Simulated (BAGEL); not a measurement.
# B3LYP/6-31G(d) (density fitting with qzvpp-jkfit, spherical functions) run of [SiF3]− (SMILES F[Si-](F)F)

What is the energy change on altering one bond length of [SiF3]− at B3LYP/6-31G* (density fitting with qzvpp-jkfit, spherical functions)? 

The results are computed with BAGEL 1.2.2.

### Step 1. The system as given

The species is [SiF3]− (4 atoms), meant as a singlet with charge -1. SMILES: `F[Si-](F)F`. The coordinates come from a GFN2-xTB relaxation.

Bond lengths: Si1–F2 1.693 Å, Si1–F3 1.696 Å, Si1–F4 1.697 Å. Angles: F2–Si1–F3 93.7°, F2–Si1–F4 93.6°, F3–Si1–F4 93.7°.

### Step 2. The energy at B3LYP/6-31G(d) (density fitting with qzvpp-jkfit, spherical functions)

calc.json

```json
{ "bagel" : [

{
  "title" : "molecule",
  "basis" : "6-31gs.json",
  "df_basis" : "qzvpp-jkfit",
  "angstrom" : true,
  "geometry" : [
    { "atom" : "Si", "xyz" : [   -0.004470,    0.005770,    0.685050 ] },
    { "atom" : "F", "xyz" : [    1.428310,   -0.030960,   -0.216950 ] },
    { "atom" : "F", "xyz" : [   -0.687310,    1.250250,   -0.242810 ] },
    { "atom" : "F", "xyz" : [   -0.736530,   -1.225060,   -0.225300 ] }
  ]
},
{ "title" : "ks", "xc_func" : "b3lyp", "charge" : -1 },
{ "title" : "print", "file" : "orbitals.molden", "orbitals" : true }

]}
```

The basis set 6-31G* is read from a file made from the Basis Set Exchange's data (not shown).

Command:

```
$ BAGEL_NUM_THREADS=1 BAGEL calc.json > calc.out
```

The log of the run:

```text
* using 1 threads per process

  ===============================================================
  ===============================================================

  *** Geometry ***

  { "atom" : "Si", "xyz" : [     -0.008447,      0.010904,      1.294557 ] },
  { "atom" : "F", "xyz" : [      2.699115,     -0.058506,     -0.409976 ] },
  { "atom" : "F", "xyz" : [     -1.298828,      2.362630,     -0.458844 ] },
  { "atom" : "F", "xyz" : [     -1.391840,     -2.315028,     -0.425755 ] },

  Number of auxiliary basis functions:      359

  Since a DF basis is specified, we compute 2- and 3-index integrals:
    o Being stored without compression. Storage requirement is 0.010 GB

  Number of basis functions:       60
  Number of electrons      :       41

    * METHOD: MOLECULE                             0.09

  *** Kohn-Sham DFT ***

    * Removing 5883 points whose weight is below 1.00e-10
    * Grid points: 53741

  === Nuclear Repulsion ===
   169.9611639501

       - DIIS with orbital gradients will be used.

  === KS iteration (b3lyp / 6-31gs.json) ===
      0       -568.66079142          0.15635087           0.12
      1       -554.94819299          0.24303979           0.09
      2       -574.31057261          0.15390077           0.08
      3       -588.89016061          0.02378470           0.08
      4       -589.16428282          0.00961650           0.08
      5       -589.19246874          0.00500113           0.08
      6       -589.19860622          0.00186321           0.08
      7       -589.19944104          0.00048992           0.08
      8       -589.19947777          0.00032832           0.08
      9       -589.19950701          0.00003403           0.08
     10       -589.19950730          0.00000353           0.08
     11       -589.19950731          0.00000050           0.08
     12       -589.19950731          0.00000026           0.08
     13       -589.19950731          0.00000015           0.08
     14       -589.19950731          0.00000002           0.08
     15       -589.19950731          0.00000002           0.08
     16       -589.19950731          0.00000000           0.08
    * SCF iteration converged.

    * Permanent dipole moment:
           (   -0.005984,    -0.000128,     0.214762) a.u.

    * METHOD: KS                                   1.55

    * METHOD: PRINT                                0.01

  ===============================================================
```

Wall time 1.8 s (1 thread of Arm Neoverse V2, shared host); peak memory 0.19 GiB.

### Step 3. The distorted shape, same level

calc.json

```json
{ "bagel": [

{
  "title": "molecule",
  "basis": "6-31gs.json",
  "df_basis": "qzvpp-jkfit",
  "angstrom": true,
  "geometry": [
    { "atom": "Si", "xyz": [   -0.720867,    0.024135,    1.136054 ] },
    { "atom": "F", "xyz": [    1.428310,   -0.030960,   -0.216950 ] },
    { "atom": "F", "xyz": [   -1.403707,    1.268615,    0.208194 ] },
    { "atom": "F", "xyz": [   -1.452927,   -1.206695,    0.225704 ] }
  ]
},
{
  "title": "ks",
  "xc_func": "b3lyp",
  "charge": -1
},
{
  "title": "print",
  "file": "orbitals.molden",
  "orbitals": true
}

]}
```

The basis set 6-31G* is read from a file made from the Basis Set Exchange's data (not shown).

Command:

```
$ BAGEL_NUM_THREADS=1 BAGEL calc.json > calc.out
```

The log of the run:

```text
* using 1 threads per process

  ===============================================================
  ===============================================================

  *** Geometry ***

  { "atom" : "Si", "xyz" : [     -1.362241,      0.045609,      2.146831 ] },
  { "atom" : "F", "xyz" : [      2.699115,     -0.058506,     -0.409976 ] },
  { "atom" : "F", "xyz" : [     -2.652622,      2.397335,      0.393430 ] },
  { "atom" : "F", "xyz" : [     -2.745634,     -2.280323,      0.426519 ] },

  Number of auxiliary basis functions:      359

  Since a DF basis is specified, we compute 2- and 3-index integrals:
    o Being stored without compression. Storage requirement is 0.010 GB

  Number of basis functions:       60
  Number of electrons      :       41

    * METHOD: MOLECULE                             0.09

  *** Kohn-Sham DFT ***

    * Removing 5142 points whose weight is below 1.00e-10
    * Grid points: 54482

  === Nuclear Repulsion ===
   149.4369268309

       - DIIS with orbital gradients will be used.

  === KS iteration (b3lyp / 6-31gs.json) ===
      0       -567.72417329          0.14969274           0.11
      1       -555.88882303          0.17720575           0.09
      2       -534.64974999          0.17626756           0.08
      3       -582.79397344          0.08753115           0.08
      4       -588.79296570          0.03205480           0.08
      5       -589.08712975          0.00938584           0.08
      6       -589.11649383          0.00184016           0.08
      7       -589.11715961          0.00109073           0.08
      8       -589.11757170          0.00013917           0.08
      9       -589.11757538          0.00008348           0.08
     10       -589.11757758          0.00000798           0.08
     11       -589.11757760          0.00000268           0.08
     12       -589.11757760          0.00000160           0.08
     13       -589.11757760          0.00000029           0.08
     14       -589.11757760          0.00000005           0.08
     15       -589.11757760          0.00000004           0.08
     16       -589.11757760          0.00000002           0.08
     17       -589.11757760          0.00000001           0.08
     18       -589.11757760          0.00000000           0.08
    * SCF iteration converged.

    * Permanent dipole moment:
           (    1.351101,    -0.034767,    -0.668823) a.u.

    * METHOD: KS                                   1.71

    * METHOD: PRINT                                0.01

  ===============================================================
```

Run time: 1.9 s. Hardware: 1 thread of Arm Neoverse V2, shared host; peak memory 0.19 GiB.

### Step 4. Summary of results

Level: B3LYP/6-31G* (density fitting with qzvpp-jkfit, spherical functions).

| quantity | value |
| --- | --- |
| first shape: total energy | -589.19951 Eh |
| first shape: HOMO energy | -0.11 eV |
| first shape: LUMO energy | 6.74 eV |
| first shape: HOMO–LUMO gap (to an unbound level, set by the basis) | 6.85 eV |
| distorted shape: total energy | -589.11758 Eh |
| distorted shape: HOMO energy | -0.67 eV |
| distorted shape: LUMO energy | 4.56 eV |
| distorted shape: HOMO–LUMO gap (to an unbound level, set by the basis) | 5.23 eV |
| energy change with the Si1–F2 bond stretched from 1.693 to 2.540 Å | 2.229 eV |

What this shows: With the Si1–F2 bond stretched from 1.693 to 2.540 Å the energy rises by 2.23 eV (51 kcal/mol). The first shape isn't relaxed at this level, so the change isn't measured from a minimum.
